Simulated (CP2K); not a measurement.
# MNDO run of SiNH2Br (SMILES N[Si]Br)

What is the energy difference between two shapes of SiNH2Br at MNDO? 

Program for the calculation: CP2K 2026.2.

5 further runs of the same task are left out: 1 that didn't finish, 4 set aside as unsound or not needed.

## 1. The molecule

SiNH2Br has 5 atoms, charge 0, and is taken as a singlet. SMILES: `N[Si]Br`. The shape is that of a GFN2-xTB optimisation. This is one conformer, not always the lowest.

Bond lengths: N1–Si2 1.705 Å, Si2–Br3 2.297 Å, N1–H4 1.011 Å, N1–H5 1.006 Å. Angles: N1–Si2–Br3 97.0°, Si2–N1–H4 125.4°, Si2–N1–H5 122.6°, H4–N1–H5 112.0°.

## 2. Energy and forces at MNDO

File run.inp:

```
&GLOBAL
  PROJECT_NAME run
  RUN_TYPE ENERGY_FORCE
  PRINT_LEVEL MEDIUM
&END GLOBAL

&FORCE_EVAL
  METHOD QUICKSTEP
  &DFT
    CHARGE 0
    MULTIPLICITY 1
    ! Quickstep
    &QS
      METHOD MNDO
      EPS_DEFAULT 1.0E-10
      &SE
        &COULOMB
          CUTOFF [angstrom] 50
          RC_RANGE [angstrom] 0
        &END COULOMB
        &EXCHANGE
          CUTOFF [angstrom] 50
          RC_RANGE [angstrom] 0
        &END EXCHANGE
      &END SE
    &END QS
    &POISSON
      PERIODIC NONE
      POISSON_SOLVER ANALYTIC
    &END POISSON
    ! self-consistent field
    &SCF
      SCF_GUESS ATOMIC
      EPS_SCF 1.0E-06
      MAX_SCF 80
      &DIAGONALIZATION
        ALGORITHM STANDARD
      &END DIAGONALIZATION
      &MIXING
        METHOD DIRECT_P_MIXING
        ALPHA 0.4
      &END MIXING
    &END SCF
    &PRINT
      &MOMENTS
        PERIODIC F
        REFERENCE COM
        MAX_MOMENT 1
      &END MOMENTS
      &MO ON
        ENERGIES T
        OCCUPATION_NUMBERS T
        NDIGITS 6
        &EACH
          QS_SCF 0
        &END EACH
        ADD_LAST NUMERIC
      &END MO
      &HIRSHFELD OFF
      &END HIRSHFELD
    &END PRINT
  &END DFT
  ! atoms, cell and kinds
  &SUBSYS
    &CELL
      ABC [angstrom] 11.3 10.1 9.9
      PERIODIC NONE
    &END CELL
    &COORD
      UNIT bohr
      N     -0.9506834     0.5428994    -0.6822667
      Si    -0.4847336    -2.0481797     1.1745782
      Br     3.6844557    -1.2815556     2.1105406
      H      0.3700651     1.8610968    -1.0943971
      H     -2.6191037     0.9257390    -1.5084550
    &END COORD
    &TOPOLOGY
      &CENTER_COORDINATES
      &END CENTER_COORDINATES
    &END TOPOLOGY
  &END SUBSYS
  ! extra output
  &PRINT
    &FORCES ON
    &END FORCES
  &END PRINT
&END FORCE_EVAL
```

On the command line:

```
OMP_NUM_THREADS=1 cp2k.psmp -i run.inp > run.out 2>&1
```

Standard output:

```text
CP2K| version string:                                       CP2K version 2026.2
[...]
 GLOBAL| Method name                                                        CP2K
[...]
 GLOBAL| Run type                                                   ENERGY_FORCE
[...]
                             - Atoms:                                          5
[...]
                             - Spherical basis functions:                     14
[...]
 Number of electrons:                                                         18
[...]
     1 P_Mix/Diag. 0.40E+00    0.0     0.87100951       -21.5841105075 -2.16E+01
[...]
    16 DIIS/Diag.  0.74E-07    0.0     0.00000022       -24.6721236277 -3.73E-12
  *** SCF run converged in    16 steps ***
  Core-core repulsion energy [eV]:                            671.07641674468130
  Core Hamiltonian energy [eV]:                             -1137.28991136422519
  Two-electron integral energy [eV]:                         -410.29826394314631
  Electronic energy [eV]:                                   -1342.43904333579826
  Total energy [eV]:                                         -671.36262659111696
  Atomic reference energy [eV]:                               671.17806331255827
  Heat of formation [kcal/mol]:                                -4.25613065042762
[...]
 SE_DIPOLE| Moment [Debye]          4.81738406       0.16429285       1.55850076
 SE_DIPOLE| Derivative [a.u.]       0.00000000       0.00000000       0.00000000
 ENERGY| Total FORCE_EVAL ( QS ) energy [hartree]            -24.672123627749997
 FORCES| Atomic forces [hartree/bohr]
 FORCES|   Atom     x               y               z               |f|
 FORCES|      1 -1.69081360E-03 -1.35016787E-02  8.15102405E-03   1.58616951E-02
 FORCES|      2  8.86792351E-03  2.78630343E-02 -1.51542827E-02   3.29338888E-02
 FORCES|      3 -7.68469704E-03 -4.18310735E-03  7.97252862E-05   8.74981782E-03
 FORCES|      4 -1.46352559E-02 -1.10489227E-02  2.26425871E-03   1.84769120E-02
 FORCES|      5  1.51428431E-02  8.70674450E-04  4.65927467E-03   1.58673442E-02
 FORCES| Sum     4.44089210E-16 -2.77555756E-16 -5.55111512E-17
 FORCES| Total atomic force                                       5.26625020E-16
[...]
```

Wall time 1.1 s (1 thread of AMD EPYC 7R43 (Zen 3), shared host); peak memory 0.18 GiB.

## 3. The distorted shape at the same level

File job.inp:

```
&GLOBAL
   PROJECT_NAME job
   RUN_TYPE ENERGY_FORCE
   PRINT_LEVEL MEDIUM
&END GLOBAL
&FORCE_EVAL
   METHOD Quickstep
   &DFT
      &QS
         METHOD MNDO
         EPS_DEFAULT 1.0E-10
         &SE
            &COULOMB
               CUTOFF [angstrom] 50
               RC_RANGE [angstrom] 0
            &END COULOMB
            &EXCHANGE
               CUTOFF [angstrom] 50
               RC_RANGE [angstrom] 0
            &END EXCHANGE
         &END SE
      &END QS
      # isolated system
      &POISSON
         PERIODIC NONE
         POISSON_SOLVER ANALYTIC
      &END POISSON
      # SCF settings
      &SCF
         SCF_GUESS ATOMIC
         EPS_SCF 1.0E-06
         MAX_SCF 80
         &DIAGONALIZATION
            ALGORITHM STANDARD
         &END DIAGONALIZATION
         &MIXING
            METHOD DIRECT_P_MIXING
            ALPHA 0.4
         &END MIXING
      &END SCF
      # extra output
      &PRINT
         &MOMENTS
            PERIODIC F
            REFERENCE COM
            MAX_MOMENT 1
         &END MOMENTS
         &MO ON
            ENERGIES T
            OCCUPATION_NUMBERS T
            NDIGITS 6
            &EACH
               QS_SCF 0
            &END EACH
            ADD_LAST NUMERIC
         &END MO
         &HIRSHFELD OFF
         &END HIRSHFELD
      &END PRINT
   &END DFT
   # structure
   &SUBSYS
      # vacuum box
      &CELL
         ABC 11.2 10.1 10
         PERIODIC NONE
      &END CELL
      &COORD
         UNIT bohr
         N     -1.0061034     0.5689776    -0.5553130
         Si    -0.5516659    -2.0575036     1.1262220
         Br     3.5728220    -1.4649081     2.1758760
         H      0.2367033     1.8171493    -1.2352856
         H     -2.5648327     0.9901844    -1.6566303
      &END COORD
      &TOPOLOGY
         &CENTER_COORDINATES
         &END CENTER_COORDINATES
      &END TOPOLOGY
   &END SUBSYS
   &PRINT
      &FORCES ON
      &END FORCES
   &END PRINT
&END FORCE_EVAL
```

On the command line:

```
OMP_NUM_THREADS=1 cp2k.psmp -i job.inp -o job.out
```

Standard output:

```text
CP2K| version string:                                       CP2K version 2026.2
[...]
 GLOBAL| Method name                                                        CP2K
[...]
 GLOBAL| Run type                                                   ENERGY_FORCE
[...]
                             - Atoms:                                          5
[...]
                             - Spherical basis functions:                     14
[...]
 Number of electrons:                                                         18
[...]
     1 P_Mix/Diag. 0.40E+00    0.0     0.87003674       -21.5738529996 -2.16E+01
[...]
    16 DIIS/Diag.  0.82E-07    0.0     0.00000023       -24.6699321103 -3.08E-12
  *** SCF run converged in    16 steps ***
  Core-core repulsion energy [eV]:                            673.27054007169443
  Core Hamiltonian energy [eV]:                             -1136.47008596486012
  Two-electron integral energy [eV]:                         -416.20689294883550
  Electronic energy [eV]:                                   -1344.57353243927787
  Total energy [eV]:                                         -671.30299236758344
  Atomic reference energy [eV]:                               671.17806331255827
  Heat of formation [kcal/mol]:                                -2.88093267725769
[...]
 SE_DIPOLE| Moment [Debye]          4.57912712      -0.00665514       2.11086071
 SE_DIPOLE| Derivative [a.u.]       0.00000000       0.00000000       0.00000000
 ENERGY| Total FORCE_EVAL ( QS ) energy [hartree]            -24.669932110264256
 FORCES| Atomic forces [hartree/bohr]
 FORCES|   Atom     x               y               z               |f|
 FORCES|      1 -2.85567482E-02  1.49706928E-02 -3.88970836E-02   5.05231890E-02
 FORCES|      2  5.80540085E-03  9.92015953E-03 -1.37056537E-03   1.15754349E-02
 FORCES|      3 -3.34586935E-03 -2.53411445E-03  8.92974069E-05   4.19816052E-03
 FORCES|      4  9.01142441E-03 -6.33614135E-03  1.37497812E-02   1.76184262E-02
 FORCES|      5  1.70857923E-02 -1.60205965E-02  2.64285703E-02   3.53136396E-02
 FORCES| Sum    -4.16333634E-16 -5.55111512E-17  1.11022302E-16
 FORCES| Total atomic force                                       4.34443477E-16
[...]
```

Run time: 1.1 s. Hardware: 1 thread of AMD EPYC 7R43 (Zen 3), shared host; peak memory 0.18 GiB.

## 4. Results

Level: MNDO.

| quantity | value |
| --- | --- |
| first shape: total energy | -24.67212 Eh |
| first shape: dipole moment | 5.07 D |
| first shape: HOMO energy | -8.95 eV |
| first shape: heat of formation at this unrelaxed shape | -4.3 kcal/mol |
| first shape: largest force on an atom | 1.694 eV/Å |
| distorted shape: total energy | -24.66993 Eh |
| distorted shape: dipole moment | 5.04 D |
| distorted shape: HOMO energy | -8.86 eV |
| distorted shape: heat of formation at this unrelaxed shape | -2.9 kcal/mol |
| distorted shape: largest force on an atom | 2.598 eV/Å |
| energy change with the atoms displaced | 0.060 eV |

**Reading.** With the atoms displaced the energy rises by 0.06 eV (1.4 kcal/mol). The first shape isn't relaxed at this level, so the change isn't measured from a minimum. The largest force (first shape) is 1.69 eV/Å: the shape isn't a stationary point for this species at this level.
